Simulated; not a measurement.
**SiGeW3: from a guess to a relaxed structure**

The task: take a trial cell of SiGeW3 to zero force and stress.

Computed with an electronic-structure code (DFT PBE, scalar-relativistic, plane waves, PAW, unless a step's input says otherwise).

1 further run of the same task is left out (it didn't finish).

**1. Starting point**

It takes space group Pm-3m (No. 221, cubic). Conventional cell: a = 4.303 Å, b = 4.303 Å, c = 4.303 Å, α = 90.00°, β = 90.00°, γ = 90.00°. Si (site symmetry m-3m) is surrounded by 12 W at 3.04 Å. Ge (site symmetry m-3m) is surrounded by 6 W at 2.15 Å. Around W (site symmetry 4/mmm) lie 2 Ge at 2.15 Å and 4 Si at 3.04 Å and 8 W at 3.04 Å.

Coordinates:

```
CELL_PARAMETERS angstrom
4.30274 0.00000 0.00000
0.00000 4.30274 0.00000
0.00000 0.00000 4.30274
ATOMIC_POSITIONS crystal
Si 0.00000 0.00000 0.00000
Ge 0.50000 0.50000 0.50000
W 0.00000 0.50000 0.50000
W 0.50000 0.00000 0.50000
W 0.50000 0.50000 0.00000
```

A structure generator made this guess: species swapped into a database cell of CeBRh3 (Pm-3m, No. 221), with Si on the Ce sites, Ge on the B sites and W on the Rh sites. Lengths come from tabulated atomic sizes and are only a guess.

**2. Probe: one point on a coarse mesh**

input.yaml

```yaml
crystal:
  lattice:
    - [4.30273538, 0.0, 0.0]
    - [0.0, 4.30273538, 0.0]
    - [0.0, 0.0, 4.30273538]
  atoms:
    - { symbol: Si, position: [0.0, 0.0, 0.0] }
    - { symbol: Ge, position: [0.5, 0.5, 0.5] }
    - { symbol: W, position: [0.0, 0.5, 0.5] }
    - { symbol: W, position: [0.5, 0.0, 0.5] }
    - { symbol: W, position: [0.5, 0.5, 0.0] }
basis:
  ecutwfc: 420
kpoints:
  mp_grid: { grid: [4, 4, 4] }
hamiltonian:
  xc: pbe
scf:
  occupations: { method: gaussian, width: 0.1 }
  lower_state_search: "off"
output:
  forces: true
  stress: true
  eigenvalues: true
```

Started as:

```console
$ dft run input.yaml --threads 1 --pin off --max-ram 2560MiB --backend cpu --events-out ev --progress --plain --runs-dir out
```

The log of the run (excerpt; [...] marks lines left out):

```text
Warning: RAYON_NUM_THREADS=1 ignored (pool sized by the plan → 1); use --threads N
[...]
Pseudopotentials: kind: paw
Pseudopotential: Si, paw, valence charge 4, recommended cutoff 420 eV (normal), Si.paw
Pseudopotential: Ge, paw, valence charge 14, recommended cutoff 420 eV (normal), Ge.paw
Pseudopotential: W, paw, valence charge 14, recommended cutoff 420 eV (normal), W.paw
Functional definition: PBE
[...]
Crystal: 5 atoms, lattice volume = 79.659 Å³
Basis set: ecut = 420 eV, 1551 PW (Γ), exchange–correlation on 60×60×60 points (8 copies of the dense FFT grid, shifted against one another)
Bands: 36, of which v1, the nominal top of the filled ones, is band 30 counted from 1 (29 counted from 0)
Symmetry: 48 space group operations
Space group: Pm-3m (ITA 221), of the structure as read, at distance tolerance 4.3e-5 Å
k-points: 10 of 64
[...]
SCF iter   1: F=—  HF=-36073.851608 eV  |F-HF|=—  |Δ(HF+E_count)|=         —  Δρ=1.16e-2  dr2=1.25e-1  ethr=1.77e-3  ⟨swp⟩=5.4  Hψ=1445  notcnv=0
[...]
SCF iter   7: F=-36073.818859 eV  HF=-36073.818859 eV  |F-HF|=5.69e-9  |Δ(HF+E_count)|=   5.60e-8  Δρ=4.39e-6  dr2=1.63e-8  ethr=1.67e-10  ⟨swp⟩=8.5  Hψ=1417  notcnv=0
[...]
SCF converged after 7 iterations
Free energy (F): -36073.818859 eV
[...]
E sigma→0 (E₀):  -36073.805770 eV
Entropy (-TS):   -0.026178 eV (-5.236 meV/atom)
Fermi energy:    17.871193 eV
[...]
--- Forces (eV/Å), atoms counted from 1 ---
  atom   1  Si    -0.00000000     0.00000000    -0.00000000
  atom   2  Ge     0.00000000    -0.00000000     0.00000000
  atom   3  W      0.00000000     0.00000000     0.00000000
  atom   4  W      0.00000000    -0.00000000     0.00000000
  atom   5  W      0.00000000    -0.00000000     0.00000000
[...]
--- Stress (GPa, compression-positive) ---
       42.976277      -0.000000       0.000000
        0.000000      42.976277       0.000000
        0.000000       0.000000      42.976277
  P = ⅓ Tr σ = 42.9763 GPa (429.763 kbar)
--- Band table (eV; the first three rows and the last of 10) ---
[...]
```

Run time: 2 s. Hardware: 1 thread of Arm Neoverse V2, shared host; peak memory 0.34 GiB.

The probe gives pressure 43.0 GPa, largest force 0.00 eV/Å, gap on this mesh none (metal). A cheap, loose relaxation comes first.

**3. A loose first relaxation**

Changes to input.yaml since step 2:

```diff
@@ -24 +24,6 @@
   eigenvalues: true
+relax:
+  adjacent_minimum: "off"
+  f_tol: 0.04
+  max_steps: 70
+  cell: { stress_tol: 0.4 }
```

Started as:

```console
$ dft run input.yaml --threads 1 --pin off --max-ram 2560MiB --backend cpu --events-out ev --progress --plain --runs-dir out
```

The log of the run:

```text
Warning: RAYON_NUM_THREADS=1 ignored (pool sized by the plan → 1); use --threads N
Engine: dft, aarch64-unknown-linux-gnu
[... 5 set-up lines as earlier in the session ...]
  parameter kappa = 0.804
  parameter beta = 0.06672455060314922
  exchange = pbe_x(kappa = kappa, mu = beta*pi^2/3)
  correlation = pbe_c(beta = beta)
Crystal: 5 atoms, lattice volume = 79.659 Å³
Basis set: ecut = 420 eV, 1551 PW (Γ), exchange–correlation on 60×60×60 points (8 copies of the dense FFT grid, shifted against one another)
Bands: 36, of which v1, the nominal top of the filled ones, is band 30 counted from 1 (29 counted from 0)
[... 2 set-up lines as earlier in the session ...]
k-points: 10 of 64
Non-local potential: Si, projectors of the file, l = 0: 2, l = 1: 2, l = 2: 2
Non-local potential: Ge, projectors of the file, l = 0: 2, l = 1: 2, l = 2: 3, l = 3: 1
Non-local potential: W, projectors of the file, l = 0: 3, l = 1: 2, l = 2: 2, l = 3: 1
PAW form: soft (Blöchl's): semilocal exchange-correlation on the pseudo side does not see the compensation charge
PAW one-centre angular grid: Si, 110 points (default); XC on 64 Gauss nodes
PAW one-centre angular grid: Ge, 590 points (default); XC on 64 Gauss nodes
PAW one-centre angular grid: W, 590 points (default); XC on 64 Gauss nodes
Initial density: superposition of atomic densities (neutral atoms: chi_scale 0, normalization atom), corrected by the library's trained network
Initial wavefunctions: pseudopotential atomic-orbital guess
Functional: x = pbe(κ = 0.804, μ = 0.2195149727645171), c = pbe(β = 0.06672455060314922)
SCF iter   1: F=—  HF=-36073.851608 eV  |F-HF|=—  |Δ(HF+E_count)|=         —  Δρ=1.16e-2  dr2=1.25e-1  ethr=1.77e-3  ⟨swp⟩=5.4  Hψ=1445  notcnv=0
preconditioner: auto → Kerker (q_TF=auto, 2.602 Å⁻¹)  [metal: Δε(μ)=0.031 eV  Ē_g=5.767 eV  σ=0.100 eV  W_gap=0.17  n_scr=26 (ndim 8)  ℏωp=21.2 eV  f_vac=0.000  D(μ)=5.54/eV (n_scr^D=56)]
SCF iter   2: F=—  HF=-36073.828764 eV  |F-HF|=—  |Δ(HF+E_count)|=   2.28e-2  Δρ=6.24e-3  dr2=3.97e-2  ethr=2.08e-4  ⟨swp⟩=1.1  Hψ=441  notcnv=0
SCF iter   3: F=—  HF=-36073.819618 eV  |F-HF|=—  |Δ(HF+E_count)|=   9.15e-3  Δρ=1.13e-3  dr2=1.37e-3  ethr=6.61e-5  ⟨swp⟩=2.6  Hψ=569  notcnv=0  defer=2
SCF iter   4: F=—  HF=-36073.818936 eV  |F-HF|=—  |Δ(HF+E_count)|=   6.82e-4  Δρ=4.48e-4  dr2=1.74e-4  ethr=2.28e-6  ⟨swp⟩=2.0  Hψ=516  notcnv=0  defer=2
SCF iter   5: F=—  HF=-36073.818882 eV  |F-HF|=—  |Δ(HF+E_count)|=   5.38e-5  Δρ=7.87e-5  dr2=5.42e-6  ethr=2.90e-7  ⟨swp⟩=2.0  Hψ=523  notcnv=0  defer=2
SCF iter   6: F=—  HF=-36073.818859 eV  |F-HF|=—  |Δ(HF+E_count)|=   2.31e-5  Δρ=2.12e-5  dr2=4.00e-7  ethr=9.04e-9  ⟨swp⟩=2.1  Hψ=482  notcnv=0  defer=2
SCF iter   7: F=-36073.818859 eV  HF=-36073.818859 eV  |F-HF|=5.69e-9  |Δ(HF+E_count)|=   5.60e-8  Δρ=4.39e-6  dr2=1.63e-8  ethr=1.67e-10  ⟨swp⟩=8.5  Hψ=1417  notcnv=0
SCF 1 converged in 7 iterations: F = -36073.818859 eV  dr2 = 1.63e-8
relax step   1: F+E_penalty+E_count = -36073.81885904 eV  Δ(F+E_penalty+E_count) = +0.000e0 eV  max|allowed force component| = 6.903e-29 eV/Å  Δτ_max = 0.0000 Å  P = +42.976 GPa  Ω = 79.659 Å³  (7 SCF iters, dr2 threshold 1.00e-7 eV, accepted)
Crystal: 5 atoms, lattice volume = 91.886 Å³
Basis set: ecut = 420 eV, 1791 PW (Γ), exchange–correlation on 60×60×60 points (8 copies of the dense FFT grid, shifted against one another)
Initial density: handed on by an earlier stage of this run
Initial wavefunctions: those handed on with the density
iter 1 solved again at ethr=7.45e-4 eV; its pass at ethr=3.10e-3 eV (dr2=4.47e-1 eV) is discarded
SCF iter   1: F=—  HF=-36075.664671 eV  |F-HF|=—  |Δ(HF+E_count)|=         —  Δρ=1.23e-2  dr2=4.47e-1  ethr=7.45e-4  ⟨swp⟩=1.0  Hψ=1705  notcnv=0
preconditioner: auto → Kerker (q_TF=auto, 2.541 Å⁻¹)  [metal: Δε(μ)=0.033 eV  Ē_g=4.968 eV  σ=0.100 eV  W_gap=0.18  n_scr=26 (ndim 8)  ℏωp=19.8 eV  f_vac=0.000  D(μ)=5.15/eV (n_scr^D=56)]
SCF iter   2: F=—  HF=-36075.594776 eV  |F-HF|=—  |Δ(HF+E_count)|=   6.99e-2  Δρ=7.29e-3  dr2=1.61e-1  ethr=7.45e-4  ⟨swp⟩=1.6  Hψ=377  notcnv=0
SCF iter   3: F=—  HF=-36075.558568 eV  |F-HF|=—  |Δ(HF+E_count)|=   3.62e-2  Δρ=2.78e-3  dr2=9.62e-3  ethr=2.68e-4  ⟨swp⟩=2.0  Hψ=580  notcnv=0
SCF iter   4: F=—  HF=-36075.552600 eV  |F-HF|=—  |Δ(HF+E_count)|=   5.97e-3  Δρ=1.00e-3  dr2=9.66e-4  ethr=1.60e-5  ⟨swp⟩=2.0  Hψ=556  notcnv=0
SCF iter   5: F=—  HF=-36075.552418 eV  |F-HF|=—  |Δ(HF+E_count)|=   1.82e-4  Δρ=2.11e-4  dr2=4.57e-5  ethr=1.61e-6  ⟨swp⟩=2.0  Hψ=511  notcnv=0
SCF iter   6: F=—  HF=-36075.552395 eV  |F-HF|=—  |Δ(HF+E_count)|=   2.28e-5  Δρ=6.06e-5  dr2=4.54e-6  ethr=7.62e-8  ⟨swp⟩=2.0  Hψ=471  notcnv=0
SCF iter   7: F=-36075.552395 eV  HF=-36075.552394 eV  |F-HF|=2.64e-8  |Δ(HF+E_count)|=   5.80e-7  Δρ=9.19e-6  dr2=6.14e-8  ethr=8.33e-10  ⟨swp⟩=8.0  Hψ=1505  notcnv=0
SCF 2 converged in 7 iterations: F = -36075.552395 eV  dr2 = 6.14e-8
relax step   2: F+E_penalty+E_count = -36075.55239451 eV  Δ(F+E_penalty+E_count) = -1.734e0 eV  max|allowed force component| = 3.802e-29 eV/Å  Δτ_max = 0.0000 Å  P = +6.862 GPa  Ω = 91.886 Å³  energy of the carried Pulay correction = -4.542e-3 eV  (7 SCF iters, dr2 threshold 5.00e-7 eV, accepted)
Crystal: 5 atoms, lattice volume = 94.643 Å³
Basis set: ecut = 420 eV, 1839 PW (Γ), exchange–correlation on 60×60×60 points (8 copies of the dense FFT grid, shifted against one another)
iter 1 solved again at ethr=2.78e-5 eV; its pass at ethr=3.10e-3 eV (dr2=1.67e-2 eV) is discarded
SCF iter   1: F=—  HF=-36075.628105 eV  |F-HF|=—  |Δ(HF+E_count)|=         —  Δρ=2.35e-3  dr2=1.66e-2  ethr=2.78e-5  ⟨swp⟩=1.0  Hψ=1607  notcnv=0
preconditioner: auto → Kerker (q_TF=auto, 2.529 Å⁻¹)  [metal: Δε(μ)=0.028 eV  Ē_g=4.863 eV  σ=0.100 eV  W_gap=0.16  n_scr=26 (ndim 8)  ℏωp=19.5 eV  f_vac=0.000  D(μ)=5.78/eV (n_scr^D=56)]
SCF iter   2: F=—  HF=-36075.625486 eV  |F-HF|=—  |Δ(HF+E_count)|=   2.62e-3  Δρ=1.40e-3  dr2=6.02e-3  ethr=2.77e-5  ⟨swp⟩=1.1  Hψ=361  notcnv=0
SCF iter   3: F=—  HF=-36075.624160 eV  |F-HF|=—  |Δ(HF+E_count)|=   1.33e-3  Δρ=5.38e-4  dr2=3.37e-4  ethr=1.00e-5  ⟨swp⟩=2.0  Hψ=527  notcnv=0
SCF iter   4: F=—  HF=-36075.623958 eV  |F-HF|=—  |Δ(HF+E_count)|=   2.01e-4  Δρ=1.92e-4  dr2=3.16e-5  ethr=5.61e-7  ⟨swp⟩=2.0  Hψ=522  notcnv=0
SCF iter   5: F=—  HF=-36075.623953 eV  |F-HF|=—  |Δ(HF+E_count)|=   5.45e-6  Δρ=4.01e-5  dr2=1.65e-6  ethr=5.26e-8  ⟨swp⟩=2.0  Hψ=524  notcnv=0
SCF iter   6: F=-36075.623953 eV  HF=-36075.623953 eV  |F-HF|=5.40e-8  |Δ(HF+E_count)|=   2.67e-7  Δρ=1.14e-5  dr2=1.59e-7  ethr=8.33e-10  ⟨swp⟩=5.6  Hψ=1418  notcnv=0
SCF 3 converged in 6 iterations: F = -36075.623953 eV  dr2 = 1.59e-7
relax step   3: F+E_penalty+E_count = -36075.62395264 eV  Δ(F+E_penalty+E_count) = -7.156e-2 eV  max|allowed force component| = 2.093e-29 eV/Å  Δτ_max = 0.0000 Å  P = +1.701 GPa  Ω = 94.643 Å³  energy of the carried Pulay correction = -5.478e-3 eV  (6 SCF iters, dr2 threshold 5.00e-7 eV, accepted)
Crystal: 5 atoms, lattice volume = 95.697 Å³
Basis set: ecut = 420 eV, 1863 PW (Γ), exchange–correlation on 60×60×60 points (8 copies of the dense FFT grid, shifted against one another)
iter 1 solved again at ethr=3.91e-6 eV; its pass at ethr=3.10e-3 eV (dr2=2.35e-3 eV) is discarded
SCF iter   1: F=—  HF=-36075.629434 eV  |F-HF|=—  |Δ(HF+E_count)|=         —  Δρ=8.68e-4  dr2=2.28e-3  ethr=3.91e-6  ⟨swp⟩=2.0  Hψ=1583  notcnv=0
preconditioner: auto → Kerker (q_TF=auto, 2.524 Å⁻¹)  [metal: Δε(μ)=0.026 eV  Ē_g=4.818 eV  σ=0.100 eV  W_gap=0.15  n_scr=26 (ndim 8)  ℏωp=19.4 eV  f_vac=0.000  D(μ)=5.91/eV (n_scr^D=56)]
SCF iter   2: F=—  HF=-36075.629078 eV  |F-HF|=—  |Δ(HF+E_count)|=   3.56e-4  Δρ=5.06e-4  dr2=7.80e-4  ethr=3.80e-6  ⟨swp⟩=1.1  Hψ=361  notcnv=0
SCF iter   3: F=—  HF=-36075.628909 eV  |F-HF|=—  |Δ(HF+E_count)|=   1.69e-4  Δρ=2.35e-4  dr2=7.60e-5  ethr=1.30e-6  ⟨swp⟩=2.0  Hψ=523  notcnv=0
SCF iter   4: F=—  HF=-36075.628918 eV  |F-HF|=—  |Δ(HF+E_count)|=   9.30e-6  Δρ=8.34e-5  dr2=7.89e-6  ethr=1.27e-7  ⟨swp⟩=2.0  Hψ=524  notcnv=0
SCF iter   5: F=—  HF=-36075.628917 eV  |F-HF|=—  |Δ(HF+E_count)|=   1.52e-6  Δρ=2.48e-5  dr2=7.14e-7  ethr=1.31e-8  ⟨swp⟩=2.0  Hψ=535  notcnv=0
SCF iter   6: F=-36075.628916 eV  HF=-36075.628916 eV  |F-HF|=6.49e-9  |Δ(HF+E_count)|=   4.09e-7  Δρ=5.45e-6  dr2=3.75e-8  ethr=8.33e-10  ⟨swp⟩=5.2  Hψ=1375  notcnv=0
SCF 4 converged in 6 iterations: F = -36075.628916 eV  dr2 = 3.75e-8
relax step   4: F+E_penalty+E_count = -36075.62891637 eV  Δ(F+E_penalty+E_count) = -4.964e-3 eV  max|allowed force component| = 1.142e-28 eV/Å  Δτ_max = 0.0000 Å  P = -0.067 GPa  Ω = 95.697 Å³  energy of the carried Pulay correction = -5.829e-3 eV  (6 SCF iters, dr2 threshold 5.00e-7 eV, accepted)
Basis set: ecut = 420 eV, 1863 PW (Γ), exchange–correlation on 64×64×64 points (8 copies of the dense FFT grid, shifted against one another)
Initial wavefunctions: pseudopotential atomic-orbital guess (no wavefunctions were taken with the density)
iter 1 solved again at ethr=1.38e-7 eV; its pass at ethr=3.10e-3 eV (dr2=8.28e-5 eV) is discarded
SCF iter   1: F=—  HF=-36075.628959 eV  |F-HF|=—  |Δ(HF+E_count)|=         —  Δρ=1.83e-3  dr2=7.91e-5  ethr=1.38e-7  ⟨swp⟩=3.0  Hψ=2237  notcnv=0
preconditioner: auto → Kerker (q_TF=auto, 2.524 Å⁻¹)  [metal: Δε(μ)=0.026 eV  Ē_g=4.822 eV  σ=0.100 eV  W_gap=0.15  n_scr=26 (ndim 8)  ℏωp=19.4 eV  f_vac=0.000  D(μ)=5.94/eV (n_scr^D=56)]
SCF iter   2: F=—  HF=-36075.634643 eV  |F-HF|=—  |Δ(HF+E_count)|=   5.68e-3  Δρ=9.32e-4  dr2=2.06e-5  ethr=1.32e-7  ⟨swp⟩=2.0  Hψ=410  notcnv=0
SCF iter   3: F=—  HF=-36075.636544 eV  |F-HF|=—  |Δ(HF+E_count)|=   1.90e-3  Δρ=8.89e-5  dr2=4.75e-7  ethr=3.43e-8  ⟨swp⟩=2.0  Hψ=410  notcnv=0
SCF iter   4: F=—  HF=-36075.636555 eV  |F-HF|=—  |Δ(HF+E_count)|=   1.11e-5  Δρ=5.83e-6  dr2=1.25e-8  ethr=7.92e-10  ⟨swp⟩=2.0  Hψ=526  notcnv=0
iter 5 did not close the SCF: its close was put off for the readings that it lacked (scf_convergence_deferred on its scf_iter line)
SCF iter   5: F=-36075.636555 eV  HF=-36075.636555 eV  |F-HF|=4.07e-10  |Δ(HF+E_count)|=   8.51e-9  Δρ=1.86e-6  dr2=2.86e-9  ethr=2.08e-11  ⟨swp⟩=2.0  Hψ=429  notcnv=0
SCF iter   6: F=-36075.636555 eV  HF=-36075.636555 eV  |F-HF|=2.33e-10  |Δ(HF+E_count)|=  1.46e-10  Δρ=6.06e-7  dr2=5.40e-10  ethr=4.76e-12  ⟨swp⟩=2.8  Hψ=1130  notcnv=0
SCF 5 converged in 6 iterations: F = -36075.636555 eV  dr2 = 5.40e-10
relax step   5: F+E_penalty+E_count = -36075.63655524 eV  Δ(F+E_penalty+E_count) = -7.639e-3 eV  max|allowed force component| = 5.012e-29 eV/Å  Δτ_max = 0.0000 Å  P = -0.004 GPa  Ω = 95.697 Å³  stress off target by 3.59e-3 GPa  SCF on the basis re-selected at this cell (its energy is not comparable with the rows above)  (6 SCF iters)
basis re-selected at this cell: Δ(F+E_penalty+E_count) = -7.639e-3 eV, ΔP = +0.064 GPa vs the last step (what re-selecting the basis moved, of the pressure what is left beyond the Pulay correction that the steps carried, after the strain that the cell walked since its last selection, with what the two solves' SCF thresholds leave and, on support functions, any second-order correction that the steps lacked; it is no measure of the basis error at this ecutwfc). The dense FFT grid was sized anew with the basis: this SCF ran on 32×32×32 points, the steps before it on 30×30×30, so part of this shift can come from that change (see relax.cell in the input reference). This SCF's stress stands 3.59e-3 GPa from its target on what of the cell is left free (relax.cell.stress_tol is 4.00e-1 GPa) and its largest allowed force component is 5.01e-29 eV/Å (relax.f_tol is 4.00e-2 eV/Å): within both
SCF converged after 6 iterations
Free energy (F): -36075.636555 eV
Harris-Foulkes:  -36075.636555 eV  (|F-HF|=2.33e-10)
Internal energy: -36075.606862 eV  (E = F + TS)
E sigma→0 (E₀):  -36075.621709 eV
Entropy (-TS):   -0.029693 eV (-5.939 meV/atom)
Fermi energy:    14.351220 eV
--- Per-component energies (eV) ---
  E_band       = -615.202859
  E_kinetic    = 1497.710859
  E_local      = -6147.478320  (includes V_loc(G=0)·N_el)
  E_nonlocal   = 452.054189
  E_hartree    = 2547.762479
  E_xc         = -926.366197
  E_vxc        = -820.902146  (∫ρ·V_xc dr)
  E_paw        = -28221.072349  (= ΣΔE_a)
  E_vpaw       = -692.113601  (= ΣTr[D̂ρ^β])
  E_aug_tail   = 0.000091  (compensation charges beyond the density's cutoff)
  E_ewald      = -5278.217615
  E_smearing   = -0.029693  (= −TS)
  E_closure    = -0.000000  (closes the sum)
  Σ components = -36075.636555   (vs F -36075.636555, Δ=0.00e0)
--- Forces (eV/Å), atoms counted from 1 ---
  atom   1  Si    -0.00000000     0.00000000    -0.00000000
  atom   2  Ge     0.00000000    -0.00000000     0.00000000
  atom   3  W     -0.00000000    -0.00000000    -0.00000000
  atom   4  W     -0.00000000    -0.00000000     0.00000000
  atom   5  W     -0.00000000    -0.00000000     0.00000000
  max |Σ_I F_I| component: 2.33e-28 eV/Å
--- Stress (GPa, compression-positive) ---
       -0.003589      -0.000000       0.000000
       -0.000000      -0.003589       0.000000
        0.000000       0.000000      -0.003589
  P = ⅓ Tr σ = -0.0036 GPa (-0.036 kbar)
--- Band table (eV; the first three rows and the last of 10) ---
  k-point 0: bands = ["-59.8395", "-59.8196", "-59.8196", "-24.2538", "-24.2538", "-24.2538", "-24.0475", "-24.0475", "-24.0475", "-23.9992", "-23.9992", "-23.9992", "-10.1565", "-10.1565", "-10.0024", "-10.0024", "-10.0024", "1.9886", "6.0243", "11.1786", "11.1786", "11.1786", "11.4909", "11.4909", "12.1543", "12.1543", "12.1543", "14.5603", "14.6434", "14.6434", "14.6434", "14.9617", "14.9617", "15.5252", "15.5252", "15.5252"]
  k-point 1: bands = ["-59.8369", "-59.8219", "-59.8196", "-24.2378", "-24.2378", "-24.2372", "-24.0540", "-24.0540", "-24.0486", "-24.0372", "-24.0099", "-24.0099", "-10.1564", "-10.1037", "-10.0023", "-9.9961", "-9.9961", "2.4612", "6.2341", "9.9326", "11.1383", "11.1383", "11.3276", "11.5530", "11.7740", "11.7740", "12.0286", "13.0977", "14.3159", "14.4860", "14.4860", "14.9976", "15.1597", "16.1498", "16.3233", "16.3233"]
  k-point 2: bands = ["-59.8329", "-59.8257", "-59.8196", "-24.2185", "-24.2185", "-24.2111", "-24.0844", "-24.0660", "-24.0660", "-24.0496", "-24.0183", "-24.0183", "-10.1563", "-10.0513", "-10.0022", "-9.9898", "-9.9898", "3.1215", "6.2467", "9.4771", "9.6419", "11.1582", "11.1582", "11.4103", "11.4103", "11.5074", "12.9583", "13.7244", "13.9692", "14.3338", "14.3338", "14.5774", "14.8374", "15.0828", "17.0781", "17.5574"]
  k-point 9: bands = ["-59.8257", "-59.8257", "-59.8257", "-24.4313", "-24.1608", "-24.1608", "-24.1608", "-24.0976", "-24.0976", "-23.9734", "-23.9734", "-23.9734", "-9.9911", "-9.9911", "-9.9777", "-9.9777", "-9.9777", "5.9848", "6.8191", "7.6501", "7.6501", "7.6501", "11.8886", "11.8886", "11.8886", "13.1310", "13.1310", "13.1310", "13.3087", "13.3087", "13.3087", "15.0072", "15.3181", "15.3181", "16.7407", "16.7407"]
--- Relaxed structure (4 steps of the walk, 4 accepted, 1 SCFs on fresh bases) ---
  F+E_penalty+E_count = -36075.63655524 eV   max|allowed force component| = 5.012e-29 eV/Å   (the final SCF, on the basis selected at the relaxed cell)
  cell:  # Å, volume = 95.6971 Å³
    - [4.57403662040193, -2.407412430484045e-34, 1.6691392851356043e-33]
    - [-2.407412430484045e-34, 4.57403662040193, 0.0]
    - [1.1555579666323415e-33, 0.0, 4.57403662040193]
  atoms:
    - { symbol: Si, position: [5.105505332790043e-35, -1.4920198232653552e-36, 9.325123895503753e-38] }
    - { symbol: Ge, position: [0.49999999999999994, 0.49999999999999994, 0.49999999999999994] }
    - { symbol: W, position: [-2.214716925185676e-35, 0.49999999999999994, 0.49999999999999994] }
    - { symbol: W, position: [0.49999999999999994, 5.5018230983437975e-36, 0.49999999999999994] }
    - { symbol: W, position: [0.49999999999999994, 0.49999999999999994, 9.325123895160519e-38] }
```

It took 8.3 s on 1 thread of Arm Neoverse V2, shared host; peak memory 0.37 GiB.

Relaxation path:

```
step  energy from step 1 (eV/cell)  largest force component (eV/Å)  pressure (GPa)  volume (Å³)
   1                        0.0000                          0.0000           42.98        79.66
   2                       -1.7335                          0.0000            6.86        91.89
   3                       -1.8051                          0.0000            1.70        94.64
   4                       -1.8101                          0.0000           -0.07        95.70
   5                       -1.8177                          0.0000            0.00        95.70
```

Step 1 is the start. Step 5 repeats the geometry before it on a plane-wave basis chosen anew for that cell, so its energy need not be comparable with the rows above.

|  | before | after | change |
| --- | --- | --- | --- |
| a (Å) | 4.303 | 4.574 | +6.3 % |
| b (Å) | 4.303 | 4.574 | +6.3 % |
| c (Å) | 4.303 | 4.574 | +6.3 % |
| volume (Å³/atom) | 15.93 | 19.14 | +20.1 % |
| shortest distance (Å) | 2.151 | 2.287 | +6.3 % |
| space group (0.01 Å) | Pm-3m | Pm-3m | same |

The run keeps the 48 symmetry operations of the start, so it could not have lowered the symmetry.

[end of part 1 of 2]
